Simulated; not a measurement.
# LaSiO: what a guessed cell relaxes into, part 3 of 3

Aim: relax a trial structure of LaSiO and see where it ends.

DFT PBE, scalar-relativistic, plane waves, PAW.

## (5) The same system, input altered

input.yaml

```yaml
crystal:
  lattice:
    - [2.44871542, 0.0, 0.0]
    - [0.0, 2.68935188, 0.0]
    - [0.0, 0.0, 2.83669008]
  atoms:
    - { symbol: La, position: [0.0, 0.0, 0.0] }
    - { symbol: Si, position: [0.5, 0.5, 0.5] }
    - { symbol: O, position: [0.5, 0.5, 0.0] }
basis:
  ecutwfc: 420
kpoints:
  mp_grid: { grid: [14, 12, 12] }
hamiltonian:
  xc: pbe
scf:
  occupations: { method: gaussian, width: 0.1 }
  max_iter: 50
output:
  forces: true
  eigenvalues: true
  stress: true
```

Run with:

```bash
$ dft run input.yaml --threads 1 --pin off --max-ram 2560MiB --backend cpu --events-out ev --progress --plain --runs-dir out
```

Log, shortened:

```text
Warning: RAYON_NUM_THREADS=1 ignored (pool sized by the plan → 1); use --threads N
[...]
Pseudopotentials: kind: paw
Pseudopotential: La, paw, valence charge 11, recommended cutoff 420 eV (normal), La.paw
Pseudopotential: Si, paw, valence charge 4, recommended cutoff 420 eV (normal), Si.paw
Pseudopotential: O, paw, valence charge 6, recommended cutoff 420 eV (normal), O.paw
Functional definition: PBE
[...]
Crystal: 3 atoms, lattice volume = 18.681 Å³
[...]
  atom   3  O     -0.00000000     0.00000000     0.00000000
[...]
--- Stress (GPa, compression-positive) ---
      792.336434       0.000000       0.000000
        0.000000     889.087801       0.000000
        0.000000       0.000000     739.134244
  P = ⅓ Tr σ = 806.8528 GPa (8068.528 kbar)
--- Band table (eV; the first three rows and the last of 392) ---
  k-point 0: bands = ["-3.9620", "13.2644", "14.2718", "15.1526", "17.2763", "26.0222", "26.8332", "29.2945", "32.0416", "32.4490", "39.0954", "39.5300", "39.6607", "41.7067", "42.2732"]
[...]
```

Run time: 22 s. Hardware: 1 thread of Intel Xeon at 2.50GHz (Skylake/Cascade Lake), shared host; peak memory 0.43 GiB.

## (6) Checking the result

The run converged and reported no error. It gives a pressure of 807 GPa, far from the sound run.

All distances are much too short, so cores begin to overlap. The shortest distance in the input is 1.42 Å, between atoms 2 (Si) and 3 (O).

What to do: use the intended lattice or bond lengths.

```tsv
run	ending	energy change	pressure (GPa)	gap (eV)	force (eV/Å)	cycles	time
step 4	converged	0	0.0	0.00	0.00	-	6.4 min
altered	converged	+12.67 eV/atom	806.9	0.00	0.00	8	22 s
```

Changing the structure moves the energy by +12.67 eV/atom, and the pressure goes from 0.0 to 806.9 GPa.

## (7) What came out

The summary covers parts 1 to 3. Changes of volume or cell count from the first structure of part 1.

| quantity | value |
| --- | --- |
| symmetry at the end (tolerance 0.05 Å) | space group Pmmm (No. 47) |
| conventional cell | a = 3.498 Å, b = 3.842 Å, c = 4.052 Å, α = 90.00°, β = 90.00°, γ = 90.00° |
| volume | 18.15 Å³/atom |
| energy over the elements (uncorrected; H, N, O, F and Cl as molecules) | -1.51 eV/atom |
| gap on the mesh | none (metal) |

**Reading.** The space group Pmmm (No. 47) is kept, and the volume per atom grows by 6.7 % from the first guess. It lies below the elements, which doesn't yet make it stable: competing phases were not computed in this session. No finished test with a distortion of lower symmetry is shown, so the end may be a saddle point. Spin-orbit coupling is left out for La. Spin polarisation is off in the runs that give these values; a magnetic solution could lie lower.
